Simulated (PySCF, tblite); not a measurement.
**C4H7Br2FSi: geometry, infrared bands and NMR shifts**

Aim: predict the infrared bands and NMR shifts of C4H7Br2FSi (`F[Si](Br)(Br)C1CCC1`).

Computed with tblite 0.8.0 and PySCF 2.14.0, with density-fitted response routines of our own, on a single molecule in the gas phase. Atoms are numbered from 0 throughout.

## (1) The starting structure

15 atoms, charge 0, multiplicity 1; geometry from: force field or distance geometry start.

Bonds of the start (Å): F0–Si1 1.69, Si1–Br2 2.27, Si1–Br3 2.26, Si1–C4 1.84, C4–C5 1.51, C5–C6 1.52, C6–C7 1.52, C7–C4 1.51, C4–H8 1.11, C5–H9 1.09, C5–H10 1.12, C6–H11 1.12, C6–H12 1.09, C7–H13 1.12, C7–H14 1.09.

## (2) Relaxing the molecule with GFN2-xTB

The job: settings as JSON, then the geometry in Å.

```
{"job": {"kind": "relax", "xc": "GFN2-xTB", "basis": "xTB"}, "charge": 0, "multiplicity": 1}
F      1.899200    -1.788900    -1.515400
Si     1.726300    -0.454100    -0.494500
Br     3.332000     1.104800    -0.844600
Br     2.118200    -1.251000     1.581600
C      0.094900     0.381500    -0.646700
C     -1.133700    -0.486000    -0.583100
C     -1.103200    -0.243400     0.920600
C     -0.431900     1.079000     0.581100
H      0.076600     0.974800    -1.587300
H     -1.036700    -1.528100    -0.895400
H     -2.011100     0.074300    -0.987000
H     -2.106700    -0.159200     1.400600
H     -0.515500    -0.956500     1.502300
H     -1.207100     1.810900     0.247200
H      0.294200     1.449800     1.298700
```

The run is started by

```
> OMP_NUM_THREADS=1 python probes_run.py task.json out
```

The driver reads the jobs from task.json and runs them one after another.

**Question.** This job is followed by: GFN2-xTB harmonic vibrations, gas phase; GIAO PBE0/pcSseg-1 NMR shielding, non-relativistic, gas phase. What will the session give for the following? strongest single infrared mode (GFN2-xTB); zero-point energy (GFN2-xTB); 13C shifts against TMS (PBE0/pcSseg-1, means over atoms taken as alike); 1H shifts against TMS (PBE0/pcSseg-1, means over atoms taken as alike); 19F shifts against CFCl3 (PBE0/pcSseg-1); 29Si shifts against TMS (PBE0/pcSseg-1); 79Br shifts against HBr (PBE0/pcSseg-1, means over atoms taken as alike); surface potential, least and greatest.

**Answer**, as computed:

| quantity | value |
| --- | --- |
| strongest single infrared mode (GFN2-xTB) | 830 cm⁻¹, 136 km/mol |
| zero-point energy (GFN2-xTB) | 66.4 kcal/mol |
| 13C shifts against TMS (PBE0/pcSseg-1, means over atoms taken as alike) | 29.6, 21.8, 20.7 ppm |
| 1H shifts against TMS (PBE0/pcSseg-1, means over atoms taken as alike) | 2.54, 2.46, 2.42, 2.15, 2.02 ppm |
| 19F shifts against CFCl3 (PBE0/pcSseg-1) | -113.4 ppm |
| 29Si shifts against TMS (PBE0/pcSseg-1) | 37.2 ppm |
| 79Br shifts against HBr (PBE0/pcSseg-1, means over atoms taken as alike) | 164 ppm |
| surface potential, least and greatest | -0.87 V and 1.00 V |

What this shows: Relaxing lowered the energy by 0.623 eV in 91 steps; the close pair that moved most is F0–Si1, from 1.689 to 1.603 Å. All 39 modes are real, so the xTB geometry is a minimum. The strongest single mode, at 830 cm⁻¹, is spread over many atoms; the largest shares are those of F0, Si1. GFN2-xTB is a fitted tight-binding method: band positions and strengths are rough. Its intensities can rank the bands wrongly. At PBE0/pcSseg-1: The widest tensor belongs to Br2, Br3: span 691 ppm, with a paramagnetic part of -667 ppm. Spin-orbit coupling is left out, which matters for shieldings and couplings at and beside the heavy atoms.

Wall-clock times with 15 atoms in the input: PBE0/pcSseg-1 NMR shielding in PySCF, 2 min, on one thread of Arm Neoverse N1. The hosts were shared with other jobs, which can slow a run.
